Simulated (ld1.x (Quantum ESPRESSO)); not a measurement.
**A TM potential for N, from input to tests**

Do these settings give a usable potential? It is generated, then checked for transferability, scattering, ghosts and hardness.

Method: ld1.x (Quantum ESPRESSO) 7.5, PBE, scalar-relativistic.

## (1) The design

Typed settings, in words:

* element: nitrogen (N, Z = 7)
* type: norm-conserving Troullier–Martins (Kleinman–Bylander form)
* frozen core: [He]
* valence charge: 5
* reference configuration: 2s2 2p3
* partial waves: 2p (bound): rc 1.20 bohr; 3d channel at -0.15 Ry: rc 1.15 bohr; 2s (bound): rc 0.70 bohr
* local potential: the s channel
* core correction: not asked for

An earlier all-electron run gives the scale for the radii.

All-electron outer shells of the reference configuration (PBE, scalar-relativistic, ld1.x):

```
shell  level (eV)  outermost node (bohr)  outermost maximum (bohr)
   1s     -384.72                      –                      0.15
   2s      -18.58                   0.32                      1.02
   2p       -7.09                      –                      0.98
```

## (2) The generation run

N.in

```
 &input
   title='N', zed=7., rel=1, dft='PBE', iswitch=3,
   config='[He] 2s2 2p3 3d-2',
   nld=3, rlderiv=1.30, eminld=-3.0, emaxld=5.0, deld=0.02
 /
 &inputp
   pseudotype=2, tm=.true., lloc=0,
   nlcc=.false.,
   file_pseudopw='N.UPF', file_wfcaegen='ae.wfc', file_wfcncgen='nc.wfc', file_beta='beta', file_chi='chi'
 /
3
2P  2  1   3.00   0.00  1.20  1.20  0.0
3D  3  2  -2.00  -0.15  1.15  1.15  0.0
2S  1  0   2.00   0.00  0.70  0.70  0.0
 &test
   configts(1)='2s2 2p3'
 /
```

The run is started by

```bash
ld1.x < N.in > N.out
```

The output, N.out (without the banner and most projector matrices):

```text
     Program LD1 v.7.5
     --------------------------- All-electron run ----------------------------

     N
     scalar relativistic calculation

     atomic number is  7.00
     dft =PBE   lsd =0 sic =0 latt =0  beta=0.20 tr2=1.0E-14
     Exchange-correlation= PBE
                           (   1   4   3   4   0   0   0)
     mesh =1085 r(mesh) =  99.89202 a.u. xmin = -7.00 dx = 0.01250
     1 Ry =  13.60569312 eV, c = 137.03599908

     n l     nl                  e(Ry)          e(Ha)          e(eV)
     1 0     1S 1( 2.00)       -28.2764       -14.1382      -384.7204
     2 0     2S 1( 2.00)        -1.3658        -0.6829       -18.5828
     2 1     2P 1( 3.00)        -0.5211        -0.2606        -7.0900

     final scf error:  5.8E-15 reached in  23 iterations

     Etot =    -108.906480 Ry,     -54.453240 Ha,   -1481.748142 eV

     Ekin =     108.686336 Ry,      54.343168 Ha,    1478.752934 eV
     Encl =    -256.222520 Ry,    -128.111260 Ha,   -3486.084983 eV
     Eh   =      51.762930 Ry,      25.881465 Ha,     704.270546 eV
     Exc  =     -13.133226 Ry,      -6.566613 Ha,    -178.686639 eV

     normalization and overlap integrals

     s(1S/1S) =  1.000000  <r> =   0.2297  <r2> =    0.0714  r(max) =   0.1483
     s(2S/2S) =  1.000000  <r> =   1.3197  <r2> =    2.1153  r(max) =   1.0167
     s(2P/2P) =  1.000000  <r> =   1.4841  <r2> =    2.9193  r(max) =   0.9793

     ------------------------ End of All-electron run ------------------------

     --------------------- Generating NC pseudopotential ---------------------

      Generating local pot.: lloc=0, matching radius rcloc =   0.7000

      Wfc   2P  rcut= 1.196  Using Troullier-Martins method

      Wfc   3D  rcut= 1.138  Using Troullier-Martins method

     ------------------- End of pseudopotential generation -------------------

     [... the all-electron block is printed once more ...]


     Computing logarithmic derivative in   1.29740
     Computing logarithmic derivative in   1.29740
     Computing the partial wave expansion
       no projector for channel:   0
     R is outside the sphere for l=    1 j= 0.00
     R is outside the sphere for l=    2 j= 0.00

     ---------------------- Testing the pseudopotential ----------------------

     N
     scalar relativistic calculation

     atomic number is  7.00   valence charge is  5.00
     dft =PBE   lsd =0 sic =0 latt =0  beta=0.20 tr2=1.0E-14
     mesh =1085 r(mesh) =  99.89202 xmin = -7.00 dx = 0.01250

     n l     nl             e AE (Ry)        e PS (Ry)    De AE-PS (Ry)
     1 0     2S   1( 2.00)       -1.36581       -1.36581       -0.00001
     2 1     2P   1( 3.00)       -0.52111       -0.52111        0.00001

     eps = 5.6E-15  iter = 17

     Etot =    -108.906480 Ry,     -54.453240 Ha,   -1481.748142 eV
     Etotps =   -19.289918 Ry,      -9.644959 Ha,    -262.452702 eV

     Ekin =      12.816243 Ry,       6.408122 Ha,     174.373876 eV
     Encl =     -38.557008 Ry,     -19.278504 Ha,    -524.594824 eV
     Ehrt =      16.298523 Ry,       8.149261 Ha,     221.752701 eV
     Ecxc =      -4.445985 Ry,      -2.222993 Ha,     -60.490714 eV
     Epseu=      -5.401690 Ry,      -2.700845 Ha,     -73.493741 eV

     ---------------------- End of pseudopotential test ----------------------
```

Run time: 1.4 s. Hardware: 1 thread of Neoverse-V1, shared host. This counts the later configuration tests of the new file too.

All-electron and pseudo partial waves u(r) = r·R(r), from the program's wave files:

```csv
r (bohr),2p AE,2p PS,2s AE,2s PS
0.060,0.0299,0.0142,-0.3147,0.0552
0.120,0.0983,0.0556,-0.3879,0.1098
0.180,0.1836,0.1206,-0.3291,0.1633
0.240,0.2734,0.2036,-0.2035,0.2157
0.300,0.3604,0.2974,-0.0495,0.2681
0.360,0.4406,0.3943,0.1100,0.3232
0.420,0.5121,0.4872,0.2620,0.3848
0.480,0.5741,0.5700,0.3996,0.4562
0.540,0.6270,0.6390,0.5197,0.5379
0.600,0.6712,0.6924,0.6214,0.6243
0.660,0.7070,0.7310,0.7048,0.7048
0.720,0.7348,0.7566,0.7708,0.7708
0.780,0.7553,0.7722,0.8208,0.8208
0.840,0.7693,0.7804,0.8565,0.8565
0.900,0.7775,0.7836,0.8797,0.8797
0.960,0.7808,0.7834,0.8920,0.8920
1.020,0.7797,0.7805,0.8952,0.8952
1.080,0.7750,0.7751,0.8907,0.8907
1.140,0.7672,0.7672,0.8799,0.8799
1.200,0.7568,0.7568,0.8639,0.8639
1.260,0.7443,0.7443,0.8438,0.8438
1.320,0.7301,0.7301,0.8205,0.8205
1.380,0.7146,0.7146,0.7947,0.7947
1.440,0.6979,0.6979,0.7672,0.7672
1.500,0.6805,0.6805,0.7384,0.7384
1.560,0.6624,0.6624,0.7089,0.7089
```

## (3) Configuration tests

N.test.in

```
 &input
   title='N', zed=7., rel=1, dft='PBE', iswitch=2,
   config='[He] 2s2 2p3 3d-2'
 /
 &test
   file_pseudo='N.UPF', nconf=8,
   configts(1)='2s2 2p3',
   configts(2)='2s2 2p2',
   configts(3)='2s2 2p1',
   configts(4)='2s2 2p0',
   configts(5)='2s1 2p4',
   configts(6)='2s1 2p3',
   configts(7)='2s2 2p3.3',
   configts(8)='2s1 2p0'
 /
```

The run is started by

```bash
ld1.x < N.test.in > N.test.out
```

N.test.out, the pseudopotential blocks:

```text
     ---------------------- Testing the pseudopotential ----------------------

     N
     scalar relativistic calculation

     atomic number is  7.00   valence charge is  5.00
     dft =PBE   lsd =0 sic =0 latt =0  beta=0.20 tr2=1.0E-14
     mesh =1085 r(mesh) =  99.89202 xmin = -7.00 dx = 0.01250

     n l     nl             e AE (Ry)        e PS (Ry)    De AE-PS (Ry)
     1 0     2S   1( 2.00)       -1.36581       -1.36581       -0.00001
     2 1     2P   1( 3.00)       -0.52111       -0.52111        0.00001

     eps = 5.5E-15  iter = 17

     Etot =    -108.906480 Ry,     -54.453240 Ha,   -1481.748142 eV
     Etotps =   -19.289918 Ry,      -9.644959 Ha,    -262.452702 eV

     Ekin =      12.816243 Ry,       6.408122 Ha,     174.373876 eV
     Encl =     -38.557008 Ry,     -19.278504 Ha,    -524.594824 eV
     Ehrt =      16.298523 Ry,       8.149261 Ha,     221.752701 eV
     Ecxc =      -4.445985 Ry,      -2.222993 Ha,     -60.490714 eV
     Epseu=      -5.401690 Ry,      -2.700845 Ha,     -73.493741 eV

     ---------------------- End of pseudopotential test ----------------------

     ---------------------- Testing the pseudopotential ----------------------

     N
     [...]
     n l     nl             e AE (Ry)        e PS (Ry)    De AE-PS (Ry)
     1 0     2S   1( 2.00)       -2.38592       -2.38653        0.00060
     2 1     2P   1( 2.00)       -1.52057       -1.51886       -0.00171

     eps = 3.3E-15  iter = 23

     Etot =    -107.907526 Ry,     -53.953763 Ha,   -1468.156687 eV
     Etotps =   -18.291459 Ry,      -9.145729 Ha,    -248.867972 eV
     dEtot_ae =       0.998954 Ry
     dEtot_ps =       0.998459 Ry,   Delta E=       0.000494 Ry

     [...]
     ---------------------- End of pseudopotential test ----------------------

     ---------------------- Testing the pseudopotential ----------------------

     N
     [...]
     n l     nl             e AE (Ry)        e PS (Ry)    De AE-PS (Ry)
     1 0     2S   1( 2.00)       -3.61318       -3.61157       -0.00161
     2 1     2P   1( 1.00)       -2.75706       -2.74518       -0.01188  !

     eps = 5.4E-17  iter = 12

     Etot =    -105.786813 Ry,     -52.893407 Ha,   -1439.302915 eV
     Etotps =   -16.176276 Ry,      -8.088138 Ha,    -220.089447 eV
     dEtot_ae =       3.119667 Ry
     dEtot_ps =       3.113642 Ry,   Delta E=       0.006025 Ry

     [...]
     ---------------------- End of pseudopotential test ----------------------

     ---------------------- Testing the pseudopotential ----------------------

     N
     [...]
     n l     nl             e AE (Ry)        e PS (Ry)    De AE-PS (Ry)
     1 0     2S   1( 2.00)       -5.00709       -4.98992       -0.01717  !
     2 1     2P   1( 0.00)       -4.19522       -4.14642       -0.04880  !

     eps = 3.7E-15  iter = 16

     Etot =    -102.326325 Ry,     -51.163163 Ha,   -1392.220578 eV
     Etotps =   -12.742364 Ry,      -6.371182 Ha,    -173.368695 eV
     dEtot_ae =       6.580155 Ry
     dEtot_ps =       6.547554 Ry,   Delta E=       0.032601 Ry

     [...]
     ---------------------- End of pseudopotential test ----------------------

     ---------------------- Testing the pseudopotential ----------------------

     N
     [...]
     n l     nl             e AE (Ry)        e PS (Ry)    De AE-PS (Ry)
     1 0     2S   1( 1.00)       -1.39869       -1.39736       -0.00132
     2 1     2P   1( 4.00)       -0.55190       -0.55248        0.00058

     eps = 1.5E-15  iter = 18

     Etot =    -108.060693 Ry,     -54.030347 Ha,   -1470.240630 eV
     Etotps =   -18.445182 Ry,      -9.222591 Ha,    -250.959485 eV
     dEtot_ae =       0.845786 Ry
     dEtot_ps =       0.844736 Ry,   Delta E=       0.001051 Ry

     [...]
     ---------------------- End of pseudopotential test ----------------------

     ---------------------- Testing the pseudopotential ----------------------

     N
     [...]
     n l     nl             e AE (Ry)        e PS (Ry)    De AE-PS (Ry)
     1 0     2S   1( 1.00)       -2.39419       -2.39443        0.00025
     2 1     2P   1( 3.00)       -1.52782       -1.52907        0.00125

     eps = 9.1E-15  iter = 14

     Etot =    -107.041641 Ry,     -53.520820 Ha,   -1456.375713 eV
     Etotps =   -17.425099 Ry,      -8.712550 Ha,    -237.080551 eV
     dEtot_ae =       1.864839 Ry
     dEtot_ps =       1.864819 Ry,   Delta E=       0.000020 Ry

     [...]
     ---------------------- End of pseudopotential test ----------------------

     ---------------------- Testing the pseudopotential ----------------------

     N
     [...]
     n l     nl             e AE (Ry)        e PS (Ry)    De AE-PS (Ry)
     1 0     2S   1( 2.00)       -1.11160       -1.11139       -0.00021
     2 1     2P   1( 3.30)       -0.27726       -0.27729        0.00003

     eps = 9.8E-15  iter = 14

     Etot =    -109.025475 Ry,     -54.512738 Ha,   -1483.367158 eV
     Etotps =   -19.408928 Ry,      -9.704464 Ha,    -264.071925 eV
     dEtot_ae =      -0.118996 Ry
     dEtot_ps =      -0.119011 Ry,   Delta E=       0.000015 Ry

     [...]
     ---------------------- End of pseudopotential test ----------------------

     ---------------------- Testing the pseudopotential ----------------------

     N
     [...]
     n l     nl             e AE (Ry)        e PS (Ry)    De AE-PS (Ry)
     1 0     2S   1( 1.00)       -6.43650       -6.40301       -0.03348  !
     2 1     2P   1( 0.00)       -5.70130       -5.60388       -0.09741  !

     eps = 7.9E-15  iter =  8

     Etot =     -96.606746 Ry,     -48.303373 Ha,   -1314.401743 eV
     Etotps =    -7.046650 Ry,      -3.523325 Ha,     -95.874553 eV
     dEtot_ae =      12.299733 Ry
     dEtot_ps =      12.243268 Ry,   Delta E=       0.056465 Ry

     [...]
     ---------------------- End of pseudopotential test ----------------------
```

Excitation and ionisation energies from 2s2 2p3, with the error of the potential. The frozen-core shift comes from a second all-electron run, not shown, with the core orbitals held at their reference shape; it is that run's ΔE less the relaxed one.

```csv
valence configuration,charge,ΔE all-electron (eV),error AE − PS (meV),frozen-core shift (meV)
2s2 2p2,+1,13.591,+6.7,+0.1
2s2 2p1,+2,42.445,+82,+1.8
2s2 2p0,+3,89.528,+444,+10.0
2s1 2p4,0,11.508,+14,+0.4
2s1 2p3,+1,25.372,+0.3,+0.6
2s2 2p3.3,-0.3,-1.619,+0.2,0.0
2s1 2p0,+4,167.346,+768,+33
```

## (4) Does it scatter like the atom?

Taken from the files of the generation run. The phase is arctan(r·u′/u) with u = r·R, unwrapped, with energies in Ry. A pole is an energy at which the radial function vanishes at the test radius. The pseudo phase is shifted by a multiple of π to meet the all-electron one at the reference energy. Levels narrower than the energy grid can be missing from the poles. The last column is the largest difference on the grid between −1 and +1 Ry.

| channel | radius (bohr) | reference (Ry) | poles AE | poles PS | window around the reference with phases within 0.05 rad (Ry) | largest difference near zero (rad) |
| --- | --- | --- | --- | --- | --- | --- |
| s | 1.30 | -1.37 | 3.19 | 3.11 | the whole range | 0.002 |
| p | 1.30 | -0.52 | 2.85 | 2.90 | the whole range | 0.002 |
| d | 1.30 | -0.15 | none | none | the whole range | 0.000 |

Phases (rad) along the scan:

```csv
E (Ry),s AE,s PS,p AE,p PS
-3.00,0.619,0.618,0.975,0.976
-2.52,0.369,0.368,0.880,0.881
-2.04,0.016,0.016,0.739,0.740
-1.56,-0.391,-0.391,0.517,0.518
-1.08,-0.742,-0.742,0.163,0.163
-0.60,-0.991,-0.991,-0.314,-0.314
-0.12,-1.158,-1.159,-0.754,-0.754
0.36,-1.274,-1.275,-1.052,-1.051
0.84,-1.357,-1.359,-1.238,-1.236
1.32,-1.420,-1.423,-1.361,-1.358
1.80,-1.470,-1.473,-1.447,-1.444
2.28,-1.510,-1.514,-1.511,-1.507
2.76,-1.544,-1.549,-1.562,-1.558
3.24,-1.574,-1.579,-1.605,-1.599
3.72,-1.600,-1.606,-1.642,-1.635
4.20,-1.623,-1.631,-1.676,-1.668
4.68,-1.645,-1.654,-1.708,-1.698
```

## (5) Cutoff and ghost test in a Bessel basis

A separate test, outside the generator: the pseudo-atom's Hamiltonian at the reference potential is diagonalised in spherical Bessel functions j_l(qr) that vanish at 20 bohr, with q² up to the cutoff.

All-electron valence levels (Ry): 2p -0.5211, 2s -1.3658. The lowest levels of each channel (Ry) by cutoff; the last column sums, over occupied levels, occupation times the distance from the level at 400 Ry. A positive value at high cutoff is not a bound level.

```csv
cutoff (Ry),p #1,d #1,s #1,f #1,Σ f·Δε (mRy)
8,-0.1147,0.0769,-1.2320,0.1195,1486.7
15,-0.2444,0.0769,-1.2452,0.1195,1071.1
25,-0.3656,0.0768,-1.2989,0.1195,599.9
40,-0.4655,0.0768,-1.3422,0.1195,213.8
55,-0.5075,0.0768,-1.3471,0.1195,77.9
90,-0.5208,0.0768,-1.3522,0.1195,27.7
120,-0.5209,0.0768,-1.3602,0.1195,11.5
140,-0.5210,0.0768,-1.3632,0.1195,5.2
180,-0.5211,0.0768,-1.3643,0.1195,2.8
260,-0.5211,0.0768,-1.3651,0.1195,1.2
300,-0.5211,0.0768,-1.3655,0.1195,0.3
400,-0.5211,0.0768,-1.3657,0.1195,0.0
```

The sum stays within 10 mRy from 140 Ry and within 1 mRy from 300 Ry. The sum leaves out empty levels, which can need more. Ghost test: no level below the all-electron spectrum of its channel (p, d, s, f tested).

## (6) Summary of results

```
                                                quantity                  value
               cutoffs for 10 and 1 mRy, occupied levels      140 Ry and 300 Ry
                                            bound ghosts             none found
                            largest test error (AE − PS)  +768 meV, for 2s1 2p0
largest phase difference near zero energy, channels read              0.002 rad
```

What this shows: By total energies transferability is poor: the largest error is 768 meV on 167.3 eV, for 2s1 2p0. That test lies far up in energy; among those under 40 eV, nearer to bonding, the largest error is 14 meV. Freezing the core alone would shift it much less, so the error comes from the pseudisation. By its cutoff, 140 Ry for the looser tolerance, it is very hard. The slowest occupied level is 2s: taken alone it needs 260 Ry to come within 1 mRy, against 80 Ry for 2p. It is free of bound ghosts as far as tested. Near zero energy the phases of the channels with partial waves agree within 0.002 rad. All of this concerns the isolated atom, not yet a solid.
